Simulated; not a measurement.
# WO3 (tungsten trioxide): r2SCAN/def2-SVPD (core potential)

What is the energy change on altering one bond length of WO3 (tungsten trioxide) at r2SCAN/def2-SVPD (core potential)? 

The calculation is run with an electronic-structure code.

### 1 The structure to begin with

WO3: 4 atoms, total charge 0, spin state singlet. As SMILES, `[O]=[W](=[O])=[O]`. The shape is that of a PBE0-D4/def2-TZVP optimisation.

Bond lengths: O1–W2 1.716 Å, W2–O3 1.716 Å, W2–O4 1.716 Å. Angles: O1–W2–O3 107.5°, O1–W2–O4 107.5°, O3–W2–O4 107.5°.

### 2 A single-point energy at r2SCAN/def2-SVPD (core potential)

The input, job.yaml:

```yaml
crystal:
  periodic: [false, false, false]
  atoms:
    - {symbol: O, position_ang: [-0.237500, 0.265200, 1.555000]}
    - {symbol: W, position_ang: [-0.366400, -0.283700, -0.065200]}
    - {symbol: O, position_ang: [1.071700, -1.143300, -0.433900]}
    - {symbol: O, position_ang: [-0.412200, 1.101500, -1.076300]}
basis:
  gaussian: {orbitals: def2-SVPD}
magnetization: {spin_polarized: false, initial_magnetization: 0}
accuracy: high
hamiltonian: {xc: r2scan}
output: {orbitals: {seedname: orbitals}}
```

Command:

```sh
$ dft run job.yaml --threads 1 --pin off --max-ram 3480MiB --events-out events.jsonl --progress --plain --runs-dir runs
```

The log of the run:

```text
Warning: RAYON_NUM_THREADS=1 ignored (pool sized by the plan → 1); use --threads N
Functional definition: r2SCAN
  name "r2SCAN"
  parameter k0 = 0.174
  parameter k1 = 0.065
  parameter a1 = 4.9479
  exchange = r2scan_x(k0 = k0, k1 = k1, a1 = a1)
  correlation = r2scan_c
2057 factors; integrals over basis functions are off by at most 2.8e-9 eV
mean field evaluation 1: about -7935.4693 eV, gradient 1.2e2 eV
mean field evaluation 2: about -7600.1160 eV, gradient 3.7e2 eV
mean field evaluation 4: about -7961.8223 eV, gradient 1.6e1 eV
mean field evaluation 8: about -7962.3843 eV, gradient 5.7e-1 eV
mean field evaluation 16: about -7962.3912 eV, gradient 1.0e-4 eV
mean field -7962.39119595 eV, -292.6124793485 hartree, gradient 2.4e-8 eV, S^2 0.000000; 0 other end points of the search recorded, 0 dependent functions left out
reference -7962.39119692 eV, -292.6124793842 hartree; 19, 19 occupied and 85, 85 virtual orbitals, 2057 factors
Total energy: -7962.39119692 eV, -292.6124793842 hartree
```

Run time: 16 s. Hardware: 1 thread of Arm Neoverse V1, shared host; peak memory 0.35 GiB.

### 3 The distorted shape, same level

The input, in.yaml:

```yaml
crystal:
  periodic: [false, false, false]
  atoms:
    - {symbol: O, position_ang: [-0.668958, 0.523097, 1.665617]}
    - {symbol: W, position_ang: [-0.797858, -0.025803, 0.045417]}
    - {symbol: O, position_ang: [1.071700, -1.143300, -0.433900]}
    - {symbol: O, position_ang: [-0.843658, 1.359397, -0.965683]}
basis:
  gaussian: {orbitals: def2-SVPD}
hamiltonian: {xc: {name: r2SCAN}}
accuracy: high
output: {orbitals: {seedname: orbitals}}
```

Command:

```sh
$ dft run in.yaml --threads 1 --pin off --max-ram 3480MiB --events-out events.jsonl --progress --plain --runs-dir runs
```

The log of the run:

```text
Warning: RAYON_NUM_THREADS=1 ignored (pool sized by the plan → 1); use --threads N
Functional definition: r2SCAN
  name "r2SCAN"
  parameter k0 = 0.174
  parameter k1 = 0.065
  parameter a1 = 4.9479
  exchange = r2scan_x(k0 = k0, k1 = k1, a1 = a1)
  correlation = r2scan_c
2063 factors; integrals over basis functions are off by at most 3.0e-9 eV
mean field evaluation 1: about -7922.5832 eV, gradient 1.3e2 eV
mean field evaluation 2: about -7488.8270 eV, gradient 3.7e2 eV
mean field evaluation 4: about -7767.7636 eV, gradient 1.9e2 eV
mean field evaluation 8: about -7957.9830 eV, gradient 2.6e1 eV
mean field evaluation 16: about -7959.6043 eV, gradient 2.0e-3 eV
mean field evaluation 32: about -7959.2027 eV, gradient 3.4e0 eV
mean field -7959.60433877 eV, -292.5100642364 hartree, gradient 3.6e-8 eV, S^2 0.000000; 2 other end points of the search recorded, 0 dependent functions left out
reference -7959.60433968 eV, -292.5100642697 hartree; 19, 19 occupied and 85, 85 virtual orbitals, 2063 factors
Total energy: -7959.60433968 eV, -292.5100642697 hartree
```

Wall time 20 s (1 thread of Arm Neoverse V1, shared host); peak memory 0.35 GiB.

### 4 Summary of results

Level: r2SCAN/def2-SVPD (core potential).

| quantity | value |
| --- | --- |
| first shape: total energy | -292.61248 Eh |
| first shape: HOMO energy | -7.81 eV |
| first shape: LUMO energy | -5.37 eV |
| first shape: HOMO–LUMO gap | 2.45 eV |
| distorted shape: total energy | -292.51006 Eh |
| distorted shape: HOMO energy | -6.70 eV |
| distorted shape: LUMO energy | -6.00 eV |
| distorted shape: HOMO–LUMO gap | 0.70 eV |
| energy change with the W2–O3 bond stretched from 1.716 to 2.230 Å | 2.787 eV |

What this shows: With the W2–O3 bond stretched from 1.716 to 2.230 Å the energy rises by 2.79 eV (269 kJ/mol). The first shape isn't relaxed at this level, so the change isn't measured from a minimum.
